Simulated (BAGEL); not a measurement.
**CH4MgOS (SMILES C[O][Mg][SH]): HF/3-21G (density fitting with qzvpp-jkfit)**

What is the energy change on altering one bond length of CH4MgOS at HF/3-21G (density fitting with qzvpp-jkfit)? 

The calculation is run with BAGEL 1.2.2.

3 further runs of the same task are left out: 3 that didn't finish.

## 1. The structure to begin with

CH4MgOS has 8 atoms, charge 0, and is taken as a singlet. As SMILES, `C[O][Mg][SH]`. Geometry: relaxed at PBE0-D4/def2-TZVP.

Bond lengths: C1–O2 1.377 Å, O2–Mg3 1.755 Å, Mg3–S4 2.283 Å, C1–H5 1.099 Å, C1–H6 1.099 Å, C1–H7 1.099 Å, S4–H8 1.345 Å. Angles: C1–O2–Mg3 180.0°, O2–Mg3–S4 179.4°, O2–C1–H5 111.7°, O2–C1–H6 111.7°, O2–C1–H7 111.7°, Mg3–S4–H8 92.6°, H5–C1–H6 107.2°, H5–C1–H7 107.1°, H6–C1–H7 107.1°.

## 2. The energy at HF/3-21G (density fitting with qzvpp-jkfit)

input.json

```json
{ "bagel": [

{
  "title": "molecule",
  "basis": "3-21g",
  "df_basis": "qzvpp-jkfit",
  "angstrom": true,
  "geometry": [
    { "atom": "C", "xyz": [    0.864900,    1.554500,    0.080200 ] },
    { "atom": "O", "xyz": [    0.310600,    0.299200,   -0.033200 ] },
    { "atom": "Mg", "xyz": [   -0.394900,   -1.300800,   -0.177400 ] },
    { "atom": "S", "xyz": [   -1.291600,   -3.391500,   -0.374100 ] },
    { "atom": "H", "xyz": [    0.288600,    2.305400,   -0.478900 ] },
    { "atom": "H", "xyz": [    0.903900,    1.888800,    1.126700 ] },
    { "atom": "H", "xyz": [    1.893400,    1.581100,   -0.307100 ] },
    { "atom": "H", "xyz": [   -2.482600,   -2.993900,    0.107900 ] }
  ]
},
{ "title": "hf" },
{ "title": "print", "file": "orbitals.molden", "orbitals": true }

]}
```

Started as:

```sh
$ BAGEL_NUM_THREADS=1 BAGEL input.json > input.out
```

Standard output:

```text
* using 1 threads per process

  ===============================================================
  ===============================================================

  *** Geometry ***

  { "atom" : "C", "xyz" : [      1.634424,      2.937579,      0.151556 ] },
  { "atom" : "O", "xyz" : [      0.586949,      0.565406,     -0.062739 ] },
  { "atom" : "Mg", "xyz" : [     -0.746253,     -2.458156,     -0.335237 ] },
  { "atom" : "S", "xyz" : [     -2.440770,     -6.409006,     -0.706947 ] },
  { "atom" : "H", "xyz" : [      0.545375,      4.356575,     -0.904990 ] },
  { "atom" : "H", "xyz" : [      1.708123,      3.569315,      2.129154 ] },
  { "atom" : "H", "xyz" : [      3.578007,      2.987846,     -0.580335 ] },
  { "atom" : "H", "xyz" : [     -4.691434,     -5.657651,      0.203901 ] },

  Number of auxiliary basis functions:      464

  Since a DF basis is specified, we compute 2- and 3-index integrals:
    o Being stored without compression. Storage requirement is 0.010 GB

  Number of basis functions:       52
  Number of electrons      :       46

    * METHOD: MOLECULE                             0.22

  *** RHF ***

  === Nuclear Repulsion ===
   165.8794127072

      * DIIS with orbital gradients will be used.

  === RHF iteration (3-21g) ===
      0       -708.39547591          0.02496283           0.04
      1       -708.48853855          0.01657745           0.04
      2       -708.53643744          0.00151341           0.04
      3       -708.53730262          0.00033650           0.04
      4       -708.53737581          0.00010498           0.04
      5       -708.53738811          0.00002672           0.04
      6       -708.53738903          0.00000439           0.04
      7       -708.53738905          0.00000114           0.04
      8       -708.53738905          0.00000046           0.04
      9       -708.53738905          0.00000014           0.04
     10       -708.53738905          0.00000005           0.04
     11       -708.53738905          0.00000001           0.04
     12       -708.53738905          0.00000001           0.04
    * SCF iteration converged.

    * Permanent dipole moment:
           (   -0.010750,    -1.086594,    -0.251106) a.u.

    * METHOD: HF                                   0.74

    * METHOD: PRINT                                0.01

  ===============================================================
```

Run time: 1.2 s. Hardware: 1 thread of Intel Xeon Platinum 8259CL at 2.50GHz (Skylake/Cascade Lake), shared host; peak memory 0.08 GiB.

## 3. The distorted shape at the same level

calc.json

```json
{ "bagel" : [

{
  "title" : "molecule",
  "basis" : "3-21g",
  "df_basis" : "qzvpp-jkfit",
  "angstrom" : true,
  "geometry" : [
    { "atom" : "C", "xyz" : [    0.859049,    1.504350,   -0.076790 ] },
    { "atom" : "O", "xyz" : [    0.304749,    0.249050,   -0.190190 ] },
    { "atom" : "Mg", "xyz" : [   -0.400751,   -1.350950,   -0.334390 ] },
    { "atom" : "S", "xyz" : [   -1.297451,   -3.441650,   -0.531090 ] },
    { "atom" : "H", "xyz" : [    0.282749,    2.255250,   -0.635890 ] },
    { "atom" : "H", "xyz" : [    0.903900,    1.888800,    1.126700 ] },
    { "atom" : "H", "xyz" : [    1.887549,    1.530950,   -0.464090 ] },
    { "atom" : "H", "xyz" : [   -2.488451,   -3.044050,   -0.049090 ] }
  ]
},
{ "title" : "hf" },
{ "title" : "print", "file" : "orbitals.molden", "orbitals" : true }

]}
```

Started as:

```sh
$ BAGEL_NUM_THREADS=1 BAGEL calc.json > calc.out
```

Standard output:

```text
* using 1 threads per process

  ===============================================================
  ===============================================================

  *** Geometry ***

  { "atom" : "C", "xyz" : [      1.623367,      2.842809,     -0.145112 ] },
  { "atom" : "O", "xyz" : [      0.575892,      0.470636,     -0.359407 ] },
  { "atom" : "Mg", "xyz" : [     -0.757310,     -2.552926,     -0.631906 ] },
  { "atom" : "S", "xyz" : [     -2.451827,     -6.503776,     -1.003615 ] },
  { "atom" : "H", "xyz" : [      0.534318,      4.261805,     -1.201658 ] },
  { "atom" : "H", "xyz" : [      1.708123,      3.569315,      2.129154 ] },
  { "atom" : "H", "xyz" : [      3.566951,      2.893076,     -0.877003 ] },
  { "atom" : "H", "xyz" : [     -4.702491,     -5.752421,     -0.092767 ] },

  Number of auxiliary basis functions:      464

  Since a DF basis is specified, we compute 2- and 3-index integrals:
    o Being stored without compression. Storage requirement is 0.010 GB

  Number of basis functions:       52
  Number of electrons      :       46

    * METHOD: MOLECULE                             0.33

  *** RHF ***

  === Nuclear Repulsion ===
   165.2671079665

      * DIIS with orbital gradients will be used.

  === RHF iteration (3-21g) ===
      0       -708.38231216          0.02496895           0.06
      1       -708.47423841          0.01671146           0.06
      2       -708.52297301          0.00152982           0.05
      3       -708.52386122          0.00033688           0.05
      4       -708.52393557          0.00010672           0.05
      5       -708.52394745          0.00002672           0.05
      6       -708.52394836          0.00000510           0.05
      7       -708.52394838          0.00000150           0.05
      8       -708.52394838          0.00000049           0.04
      9       -708.52394838          0.00000014           0.06
     10       -708.52394838          0.00000006           0.06
     11       -708.52394838          0.00000002           0.06
     12       -708.52394838          0.00000001           0.07
    * SCF iteration converged.

    * Permanent dipole moment:
           (    0.007829,    -1.021983,    -0.146425) a.u.

    * METHOD: HF                                   0.88

    * METHOD: PRINT                                0.01

  ===============================================================
```

Wall time 1.5 s (1 thread of Intel Xeon Platinum 8259CL at 2.50GHz (Skylake/Cascade Lake), shared host); peak memory 0.08 GiB.

## 4. Summary of results

Level: HF/3-21G (density fitting with qzvpp-jkfit).

| quantity | value |
| --- | --- |
| first shape: total energy | -708.53739 Eh |
| first shape: dipole moment | 2.83 D |
| first shape: HOMO energy | -9.81 eV |
| first shape: LUMO energy | 1.20 eV |
| first shape: HOMO–LUMO gap | 11.01 eV |
| distorted shape: total energy | -708.52395 Eh |
| distorted shape: dipole moment | 2.62 D |
| distorted shape: HOMO energy | -9.83 eV |
| distorted shape: LUMO energy | 1.17 eV |
| distorted shape: HOMO–LUMO gap | 11.00 eV |
| energy change with the C1–H6 bond stretched from 1.099 to 1.264 Å | 0.366 eV |

In words: With the C1–H6 bond stretched from 1.099 to 1.264 Å the energy rises by 0.37 eV (8.4 kcal/mol). The first shape isn't relaxed at this level, so the change isn't measured from a minimum.
